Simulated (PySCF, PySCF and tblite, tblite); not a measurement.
# C4H8F2O2: conformers and averaged spectra, part 2 of 3

PySCF and tblite. Atoms count from 0. The steps go on from the part before.

## 5. Shieldings, conformer 2: PBE0/pcSseg-1

What the job is given:

```
{"job": {"xc": "PBE0", "basis": "pcSseg-1", "kind": "nmr", "pop": false}, "charge": 0, "multiplicity": 1}
C     -2.166678     0.644940    -0.120488
O     -1.689519    -0.018580     1.032465
C     -0.828247    -1.079233     0.777008
C      0.527938    -0.665419     0.175785
F      0.429642    -0.529610    -1.192167
F      1.391826    -1.729253     0.301740
O      1.010524     0.438814     0.743915
C      2.294111     0.870194     0.284908
H     -2.619500    -0.064145    -0.822436
H     -2.920636     1.345775     0.230495
H     -1.370918     1.194606    -0.630603
H     -0.620786    -1.549794     1.740735
H     -1.271060    -1.817500     0.090212
H      3.047353     0.106393     0.487481
H      2.511137     1.772575     0.849052
H      2.267217     1.089183    -0.784552
```

The program printed:

```text
coarse grid: 13648 points
cycle   1  E = -506.5312159000  dE =  1.100e+00  |g| = 9.790e-01  |ddm| = 3.306e+00
cycle   2  E = -506.3514738029  dE =  1.797e-01  |g| = 1.451e+00  |ddm| = 1.450e+00
cycle   3  E = -506.6918175422  dE = -3.403e-01  |g| = 7.926e-02  |ddm| = 9.351e-01
cycle   4  E = -506.6925734879  dE = -7.559e-04  |g| = 4.921e-02  |ddm| = 7.445e-02
cycle   5  E = -506.6929587244  dE = -3.852e-04  |g| = 1.021e-02  |ddm| = 3.422e-02
cycle   6  E = -506.6929749806  dE = -1.626e-05  |g| = 2.702e-03  |ddm| = 8.706e-03
cycle   7  E = -506.6929765420  dE = -1.561e-06  |g| = 4.292e-04  |ddm| = 2.544e-03
final grid: 133432 points
cycle   8  E = -506.7755087275  dE = -4.847e-05  |g| = 1.317e-02  |ddm| = 2.770e-02
cycle   9  E = -506.7754817716  dE =  2.696e-05  |g| = 1.840e-02  |ddm| = 1.685e-02
cycle  10  E = -506.7755400456  dE = -5.827e-05  |g| = 1.448e-03  |ddm| = 1.024e-02
cycle  11  E = -506.7755404956  dE = -4.500e-07  |g| = 2.731e-04  |ddm| = 1.439e-03
cycle  12  E = -506.7755405065  dE = -1.084e-08  |g| = 1.272e-04  |ddm| = 2.522e-04
cycle  13  E = -506.7755405086  dE = -2.123e-09  |g| = 2.721e-05  |ddm| = 7.080e-05
cycle  14  E = -506.7755405087  dE = -1.285e-10  |g| = 7.194e-06  |ddm| = 2.351e-05
converged SCF energy = -506.7755405087

GIAO shielding tensors (ppm)
atom      isotropic    diamagn.    paramagn.     s11        s22        s33       span
  0 C      126.237     246.522    -120.284     94.928    103.132    180.652     85.724
  1 O      322.648     393.132     -70.484    300.487    323.952    343.504     43.017
  2 C      109.532     244.184    -134.653     86.673     97.678    144.243     57.570
  3 C       55.337     245.660    -190.323     39.472     60.724     65.815     26.343
  4 F      258.014     479.112    -221.098    145.280    289.332    339.431    194.151
  5 F      273.709     475.280    -201.571    150.103    303.047    367.977    217.874
  6 O      246.807     399.199    -152.393    185.778    262.364    292.278    106.500
  7 C      135.355     243.734    -108.379    107.608    112.910    185.548     77.939
  8 H       28.640      29.486      -0.846     25.344     26.324     34.252      8.907
  9 H       27.969      28.614      -0.646     24.037     25.455     34.415     10.378
 10 H       27.998      31.794      -3.796     23.610     27.994     32.389      8.779
 11 H       27.658      28.461      -0.804     23.267     28.053     31.653      8.386
 12 H       28.057      29.334      -1.278     23.829     28.798     31.543      7.714
 13 H       27.700      27.929      -0.229     22.967     26.042     34.090     11.123
 14 H       27.972      28.273      -0.301     23.769     25.896     34.250     10.480
 15 H       27.731      29.358      -1.627     23.066     26.243     33.884     10.818
```

It took 17 s on 1 thread of Intel Xeon 6975P-C, shared host; peak memory 0.81 GiB.

In short: HOMO -7.70 eV, LUMO 1.66 eV; dipole 1.19 D.

## 6. Shieldings, conformer 3: PBE0/pcSseg-1

What the job is given:

```
{"job": {"xc": "PBE0", "basis": "pcSseg-1", "kind": "nmr", "pop": false}, "charge": 0, "multiplicity": 1}
C      2.502065     0.511624     0.226036
O      1.808144    -0.681027     0.535564
C      0.768536    -0.996124    -0.332177
C     -0.442048    -0.046153    -0.251732
F     -0.202355     1.102143    -0.974363
F     -0.611927     0.420804     1.019811
O     -1.537966    -0.672057    -0.703276
C     -2.743995     0.099800    -0.689132
H      3.353372     0.542337     0.902276
H      2.853544     0.501102    -0.811698
H      1.882165     1.397796     0.385590
H      1.093086    -1.005048    -1.383874
H      0.413850    -1.989458    -0.050003
H     -2.996061     0.395712     0.330936
H     -3.509044    -0.558049    -1.090659
H     -2.638964     0.985542    -1.318473
```

The program printed:

```text
coarse grid: 13648 points
cycle   1  E = -506.5328553692  dE =  1.099e+00  |g| = 9.748e-01  |ddm| = 3.306e+00
cycle   2  E = -506.3570825732  dE =  1.758e-01  |g| = 1.443e+00  |ddm| = 1.401e+00
cycle   3  E = -506.6921510546  dE = -3.351e-01  |g| = 7.998e-02  |ddm| = 8.916e-01
cycle   4  E = -506.6929187694  dE = -7.677e-04  |g| = 4.977e-02  |ddm| = 7.728e-02
cycle   5  E = -506.6933267437  dE = -4.080e-04  |g| = 1.108e-02  |ddm| = 3.569e-02
cycle   6  E = -506.6933463072  dE = -1.956e-05  |g| = 2.955e-03  |ddm| = 8.304e-03
cycle   7  E = -506.6933479689  dE = -1.662e-06  |g| = 5.619e-04  |ddm| = 2.295e-03
final grid: 133432 points
cycle   8  E = -506.7757228867  dE = -4.439e-05  |g| = 1.393e-02  |ddm| = 2.540e-02
cycle   9  E = -506.7756919698  dE =  3.092e-05  |g| = 1.953e-02  |ddm| = 1.720e-02
cycle  10  E = -506.7757572227  dE = -6.525e-05  |g| = 1.306e-03  |ddm| = 1.045e-02
cycle  11  E = -506.7757575877  dE = -3.651e-07  |g| = 2.408e-04  |ddm| = 1.216e-03
cycle  12  E = -506.7757575968  dE = -9.034e-09  |g| = 1.020e-04  |ddm| = 2.158e-04
cycle  13  E = -506.7757575982  dE = -1.419e-09  |g| = 2.431e-05  |ddm| = 6.246e-05
cycle  14  E = -506.7757575983  dE = -1.011e-10  |g| = 5.539e-06  |ddm| = 1.903e-05
converged SCF energy = -506.7757575983

GIAO shielding tensors (ppm)
atom      isotropic    diamagn.    paramagn.     s11        s22        s33       span
  0 C      125.590     245.552    -119.962     93.821    102.173    180.777     86.955
  1 O      322.952     392.797     -69.845    300.687    324.511    343.658     42.971
  2 C      109.611     245.154    -135.543     87.046     96.926    144.862     57.816
  3 C       55.066     245.426    -190.360     39.776     59.876     65.546     25.770
  4 F      261.969     478.595    -216.625    142.592    297.469    345.847    203.255
  5 F      283.002     478.211    -195.209    165.480    315.047    368.479    202.999
  6 O      246.704     397.803    -151.099    190.022    250.425    299.664    109.642
  7 C      135.507     243.568    -108.062    107.749    113.223    185.548     77.798
  8 H       27.926      28.078      -0.152     23.969     25.427     34.382     10.412
  9 H       28.600      28.953      -0.353     25.310     26.279     34.211      8.901
 10 H       27.798      30.770      -2.972     23.373     27.589     32.433      9.060
 11 H       28.149      30.170      -2.021     23.992     29.066     31.389      7.397
 12 H       27.698      29.471      -1.773     22.770     28.672     31.650      8.880
 13 H       27.741      28.793      -1.051     22.993     26.318     33.913     10.920
 14 H       28.112      27.384       0.728     23.989     25.945     34.403     10.415
 15 H       27.771      28.607      -0.836     23.064     26.354     33.895     10.831
```

It took 17 s on 1 thread of Intel Xeon 6975P-C, shared host; peak memory 0.81 GiB.

In short: HOMO -7.70 eV, LUMO 1.64 eV; dipole 1.66 D.

## 7. Shieldings, conformer 4: PBE0/pcSseg-1

What the job is given:

```
{"job": {"xc": "PBE0", "basis": "pcSseg-1", "kind": "nmr", "pop": false}, "charge": 0, "multiplicity": 1}
C     -2.747246     0.445284     0.646025
O     -1.359916     0.324374     0.854973
C     -0.750707    -0.552083    -0.045526
C      0.744534    -0.597222     0.262500
F      1.325573    -1.542395    -0.561448
F      0.958181    -1.112964     1.507512
O      1.316138     0.596442     0.102498
C      2.705301     0.668361     0.435693
H     -3.107755     1.138368     1.402173
H     -2.964566     0.842482    -0.352298
H     -3.251427    -0.521247     0.762200
H     -1.147099    -1.574826     0.049291
H     -0.866072    -0.214929    -1.086429
H      2.855715     0.456879     1.495808
H      3.001519     1.688425     0.209568
H      3.280230    -0.036005    -0.169159
```

The program printed:

```text
coarse grid: 13648 points
cycle   1  E = -506.5323930007  dE =  1.111e+00  |g| = 9.734e-01  |ddm| = 3.312e+00
cycle   2  E = -506.3730417540  dE =  1.594e-01  |g| = 1.408e+00  |ddm| = 1.399e+00
cycle   3  E = -506.6918720385  dE = -3.188e-01  |g| = 6.956e-02  |ddm| = 8.703e-01
cycle   4  E = -506.6924743368  dE = -6.023e-04  |g| = 4.074e-02  |ddm| = 5.911e-02
cycle   5  E = -506.6927379312  dE = -2.636e-04  |g| = 1.066e-02  |ddm| = 2.795e-02
cycle   6  E = -506.6927553643  dE = -1.743e-05  |g| = 2.532e-03  |ddm| = 8.311e-03
cycle   7  E = -506.6927566998  dE = -1.336e-06  |g| = 4.212e-04  |ddm| = 2.250e-03
final grid: 133432 points
cycle   8  E = -506.7751169549  dE = -4.495e-05  |g| = 1.355e-02  |ddm| = 2.480e-02
cycle   9  E = -506.7750903452  dE =  2.661e-05  |g| = 1.864e-02  |ddm| = 1.663e-02
cycle  10  E = -506.7751497194  dE = -5.937e-05  |g| = 1.410e-03  |ddm| = 1.009e-02
cycle  11  E = -506.7751501486  dE = -4.292e-07  |g| = 2.698e-04  |ddm| = 1.335e-03
cycle  12  E = -506.7751501580  dE = -9.450e-09  |g| = 1.330e-04  |ddm| = 2.357e-04
cycle  13  E = -506.7751501604  dE = -2.355e-09  |g| = 2.428e-05  |ddm| = 7.057e-05
cycle  14  E = -506.7751501605  dE = -1.065e-10  |g| = 7.365e-06  |ddm| = 2.263e-05
converged SCF energy = -506.7751501605

GIAO shielding tensors (ppm)
atom      isotropic    diamagn.    paramagn.     s11        s22        s33       span
  0 C      125.456     242.425    -116.969     93.979     98.561    183.827     89.848
  1 O      319.976     397.331     -77.354    294.118    307.619    358.192     64.074
  2 C      108.881     246.065    -137.183     85.734     93.151    147.758     62.023
  3 C       56.433     245.230    -188.797     42.449     61.056     65.795     23.347
  4 F      273.044     476.524    -203.480    151.793    299.153    368.185    216.392
  5 F      277.834     475.873    -198.039    171.681    310.210    351.610    179.928
  6 O      245.334     400.566    -155.232    187.178    252.354    296.471    109.292
  7 C      135.000     242.460    -107.460    106.882    112.679    185.438     78.556
  8 H       27.758      27.813      -0.054     23.743     25.259     34.273     10.530
  9 H       28.442      28.557      -0.116     24.542     26.137     34.646     10.104
 10 H       28.435      27.677       0.758     24.558     26.067     34.682     10.124
 11 H       28.102      30.163      -2.061     24.777     28.149     31.379      6.602
 12 H       28.224      31.492      -3.268     25.166     28.275     31.231      6.065
 13 H       27.757      27.988      -0.231     23.105     26.211     33.955     10.850
 14 H       28.066      28.099      -0.034     23.927     25.967     34.303     10.376
 15 H       27.743      27.653       0.090     23.034     26.137     34.057     11.023
```

Run time: 18 s. Hardware: 1 thread of Intel Xeon 6975P-C, shared host; peak memory 0.81 GiB.

Key values: HOMO -7.69 eV, LUMO 1.50 eV; dipole 1.28 D.

## 8. Averages: properties at PBE0/pcSseg-1

What the job is given:

```
{"job": {"study": "conf", "smiles": "COCC(F)(F)OC", "search": {"seed": 1203, "n_embed": 150, "ff_keep": 22, "window": 2.0, "nmax": 10, "temps": [220, 250, 273.15, 298.15, 350], "t_ref": 298.15, "order": 0.001, "w0": 100.0}, "level": {"nmr": {"xc": "PBE0", "basis": "pcSseg-1"}}, "kind": "conf"}, "charge": 0, "multiplicity": 1}
C      2.157461    -0.598497     0.325179
O      1.638549    -0.552073    -0.988461
C      0.722855     0.467624    -1.227453
C     -0.688115     0.185849    -0.679602
F     -1.161739    -0.996853    -1.169428
F     -1.546455     1.117185    -1.225945
O     -0.736000     0.222323     0.658634
C     -2.017048    -0.040441     1.241716
H      2.895674    -1.397485     0.321823
H      2.640513     0.350243     0.584672
H      1.380886    -0.815508     1.062338
H      1.047560     1.427591    -0.801749
H      0.628158     0.556013    -2.313148
H     -2.338311    -1.058303     1.012906
H     -2.755955     0.674158     0.875083
H     -1.875632     0.079593     2.312024
```

The program printed:

```text
conformer  sym    E(xTB)   E(DFT)   G(298.15 K)  weight  dipole/D
    1     C1      0.000    0.000    0.000   0.4786    2.402
    2     C1      0.000    0.381    0.501   0.2056    1.194
    3     C1      0.501    0.354    0.559   0.1863    1.657
    4     C1      1.568    1.013    0.774   0.1295    1.280

mean shielding (ppm) by class
class atoms           220 K      250 K   273.15 K   298.15 K      350 K
  0 C  0            125.674    125.678    125.681    125.683    125.686
  1 O  1             323.84     323.72    323.642    323.569    323.449
  2 C  2            109.988    109.949    109.924    109.901    109.863
  3 C  3             55.637     55.638      55.64     55.642     55.647
  4 F  4,5          273.509    273.386    273.314    273.252    273.157
  5 O  6            244.247    244.361    244.432    244.496    244.598
  6 C  7             135.39    135.383    135.378    135.374    135.366
  7 H  8,9,10        28.115     28.119     28.121     28.123     28.127
  8 H  11,12         27.963     27.965     27.966     27.967     27.969
  9 H  13,14,15      27.831     27.831     27.832     27.832     27.833
```

The search (ETKDG, MMFF94s, GFN2-xTB) embedded 150 structures, kept 13 distinct ones after the force field and 6 after xTB; 4 were carried on (window 2.0 kcal/mol at the search's own energies). Energies: PBE0/pcSseg-1 with D3(BJ).

The conformers at 298 K:

```tsv
no.	group	mirror pair	ΔE xTB	ΔE DFT	ΔG	weight (%)	μ (D)	C0–O1–C2–C3 (°)	O1–C2–C3–F4 (°)	F4–C3–O6–C7 (°)	A, B, C (GHz)
1	C1	yes	0.00	0.00	0.00	47.9	2.40	-78	-55	-55	3.05, 1.54, 1.29
2	C1	yes	0.00	0.38	0.50	20.6	1.19	67	-84	-58	3.12, 1.50, 1.36
3	C1	yes	0.50	0.35	0.56	18.6	1.66	-69	81	-58	4.36, 1.30, 1.25
4	C1	yes	1.57	1.01	0.77	13.0	1.28	180	175	-62	3.64, 1.25, 1.15
```

Energies in kcal/mol. ΔG holds xTB vibrations and rotation, symmetry numbers and mirror pairs.

Weights (%) by temperature:

```tsv
no.	220 K	250 K	273 K	298 K	350 K
1	54.8	51.7	49.7	47.9	44.9
2	18.9	19.7	20.2	20.6	21.2
3	17.1	17.8	18.3	18.6	19.2
4	9.2	10.8	11.9	13.0	14.7
```

Other ways of weighting, at the same temperature:

```tsv
scheme	1	2	3	4	mean μ (D)
DFT free energy	48	21	19	13	1.87
DFT energy, symmetry counted	44	23	24	8	1.85
DFT energy alone	44	23	24	8	1.85
xTB energy, symmetry counted	40	40	17	3	1.76
xTB free energy	45	37	14	5	1.80
lowest conformer only	100	0	0	0	2.40
equal weights	25	25	25	25	1.63
conformers found from three starts alone	0	0	0	100	1.28
```

Shifts against references run at the same level ($^{1}$H TMS 31.72, $^{13}$C TMS 186.9, $^{17}$O H2O 336.1, $^{19}$F CFCl3 170.9 ppm of shielding), by class of atoms, at 298 K:

```tsv
atoms	environment	no. 1	no. 2	no. 3	average
C3	fully substituted sp3 carbon bonded to 2 F and O	131.1	131.6	131.9	131.3
C2	sp3 CH2 bonded to O	76.5	77.4	77.3	77.0
C0	methyl carbon bonded to O	61.4	60.7	61.3	61.2
C7	methyl carbon bonded to O	51.5	51.6	51.4	51.6
H13, H14, H15	hydrogen on a methyl carbon bonded to O	3.89	3.92	3.84	3.88
H11, H12	hydrogen on an sp3 CH2 bonded to O	3.74	3.86	3.79	3.75
H8, H9, H10	hydrogen on a methyl carbon bonded to O	3.65	3.51	3.61	3.59
O6	ether oxygen	93.7	89.3	89.4	91.6
O1	ether oxygen	10.9	13.4	13.1	12.5
F4, F5	fluorine of a CF2 group	-105.2	-94.9	-101.5	-102.3
```

Effective distances for nuclear Overhauser effects, ⟨r⁻⁶⟩^(−1/6) over all pairs of two classes (Å): H8···H11 2.95.

## 9. Shieldings, conformer 1: LDA/pcSseg-1 in chloroform

What the job is given:

```
{"job": {"xc": "LDA", "basis": "pcSseg-1", "solvent": "chloroform", "grid": 1, "kind": "nmr", "pop": false}, "charge": 0, "multiplicity": 1}
C      2.048967    -0.666836     0.322069
O      1.713996    -0.435552    -1.034726
C      0.734639     0.529666    -1.278639
C     -0.640030     0.164047    -0.689264
F     -0.997236    -1.098059    -1.041213
F     -1.567284     0.970372    -1.297034
O     -0.688031     0.325229     0.648988
C     -1.943886     0.033183     1.270219
H      2.971544    -1.250711     0.318672
H      2.217240     0.276998     0.856262
H      1.263942    -1.233601     0.835862
H      1.012257     1.514637    -0.871886
H      0.618938     0.601073    -2.364283
H     -2.237788    -1.000837     1.068303
H     -2.716235     0.715938     0.904438
H     -1.798632     0.175872     2.340822
```

The program printed:

```text
final grid: 61456 points
cycle   1  E = -503.3595144663  dE =  9.561e-01  |g| = 1.033e+00  |ddm| = 3.364e+00
cycle   2  E = -502.8589226666  dE =  5.006e-01  |g| = 2.006e+00  |ddm| = 2.243e+00
cycle   3  E = -503.5368799666  dE = -6.780e-01  |g| = 1.835e-01  |ddm| = 1.661e+00
cycle   4  E = -503.5422211935  dE = -5.341e-03  |g| = 9.009e-02  |ddm| = 1.719e-01
cycle   5  E = -503.5434369560  dE = -1.216e-03  |g| = 2.516e-02  |ddm| = 5.817e-02
cycle   6  E = -503.5435362862  dE = -9.933e-05  |g| = 8.203e-03  |ddm| = 2.237e-02
cycle   7  E = -503.5435500595  dE = -1.377e-05  |g| = 1.597e-03  |ddm| = 7.113e-03
cycle   8  E = -503.5435504511  dE = -3.916e-07  |g| = 5.267e-04  |ddm| = 1.210e-03
cycle   9  E = -503.5435504888  dE = -3.769e-08  |g| = 1.995e-04  |ddm| = 3.808e-04
cycle  10  E = -503.5435504959  dE = -7.102e-09  |g| = 3.379e-05  |ddm| = 1.761e-04
cycle  11  E = -503.5435504960  dE = -1.507e-10  |g| = 2.178e-05  |ddm| = 3.509e-05
converged SCF energy = -503.5435504960

GIAO shielding tensors (ppm)
atom      isotropic    diamagn.    paramagn.     s11        s22        s33       span
  0 C      118.207     248.720    -130.513     85.373     92.424    176.825     91.452
  1 O      325.723     392.454     -66.731    300.331    319.250    357.587     57.256
  2 C      101.255     247.299    -146.044     77.272     86.038    140.454     63.182
  3 C       44.406     247.252    -202.846     33.861     46.085     53.272     19.411
  4 F      268.151     477.279    -209.129    158.724    319.247    326.481    167.757
  5 F      257.433     475.368    -217.935    153.053    282.476    336.772    183.719
  6 O      227.271     400.970    -173.699    167.529    238.323    275.962    108.433
  7 C      130.672     245.117    -114.445     99.578    105.574    186.864     87.286
  8 H       27.199      28.035      -0.836     23.224     24.957     33.417     10.193
  9 H       27.924      29.996      -2.072     24.160     26.337     33.276      9.116
 10 H       27.062      31.444      -4.382     22.401     27.146     31.640      9.239
 11 H       27.351      29.577      -2.226     23.129     28.161     30.763      7.633
 12 H       26.823      27.641      -0.818     22.509     27.280     30.680      8.171
 13 H       27.026      28.525      -1.499     22.300     25.364     33.413     11.113
 14 H       27.072      27.684      -0.612     22.289     25.283     33.643     11.355
 15 H       27.253      28.100      -0.847     23.249     25.145     33.365     10.116
```

It took 7.8 s on 1 thread of Intel Xeon 6975P-C, shared host; peak memory 0.77 GiB.

This run: HOMO -6.14 eV, LUMO 0.56 eV; dipole 2.61 D.

## 10. Single-point energy, conformer 1: M06-2X/cc-pVDZ in chloroform

The job, as its differences from that of step 9:

```diff
@@ -1,2 +1,2 @@
-{"job": {"xc": "LDA", "basis": "pcSseg-1", "solvent": "chloroform", "grid": 1, "kind": "nmr", "pop": false}, "charge": 0, "multiplicity": 1}
+{"job": {"xc": "M06-2X", "basis": "cc-pVDZ", "solvent": "chloroform", "kind": "sp"}, "charge": 0, "multiplicity": 1}
 C      2.048967    -0.666836     0.322069
```

The program printed:

```text
coarse grid: 61456 points
cycle   1  E = -507.0280885089  dE =  1.351e+00  |g| = 9.591e-01  |ddm| = 6.581e+00
cycle   2  E = -506.9910943855  dE =  3.699e-02  |g| = 1.108e+00  |ddm| = 2.653e+00
cycle   3  E = -507.1991248619  dE = -2.080e-01  |g| = 4.826e-02  |ddm| = 1.406e+00
cycle   4  E = -507.1995121196  dE = -3.873e-04  |g| = 2.612e-02  |ddm| = 9.269e-02
cycle   5  E = -507.1996325651  dE = -1.204e-04  |g| = 8.117e-03  |ddm| = 4.157e-02
cycle   6  E = -507.1996446891  dE = -1.212e-05  |g| = 1.420e-03  |ddm| = 1.115e-02
cycle   7  E = -507.1996451508  dE = -4.617e-07  |g| = 4.243e-04  |ddm| = 3.073e-03
final grid: 133432 points
cycle   8  E = -507.2004507468  dE = -1.030e-05  |g| = 1.839e-03  |ddm| = 2.064e-02
cycle   9  E = -507.2004511169  dE = -3.701e-07  |g| = 1.645e-03  |ddm| = 4.651e-03
cycle  10  E = -507.2004515447  dE = -4.278e-07  |g| = 2.285e-04  |ddm| = 2.087e-03
cycle  11  E = -507.2004515555  dE = -1.075e-08  |g| = 1.187e-04  |ddm| = 5.344e-04
cycle  12  E = -507.2004515586  dE = -3.122e-09  |g| = 1.726e-05  |ddm| = 2.038e-04
cycle  13  E = -507.2004515586  dE = -5.195e-11  |g| = 8.541e-06  |ddm| = 3.390e-05
converged SCF energy = -507.2004515586
```

Run time: 15 s. Hardware: 1 thread of Intel Xeon 6975P-C, shared host; peak memory 0.73 GiB.

This run: HOMO -9.04 eV, LUMO 2.94 eV; dipole 2.46 D.

(Continued in part 3 of 3.)
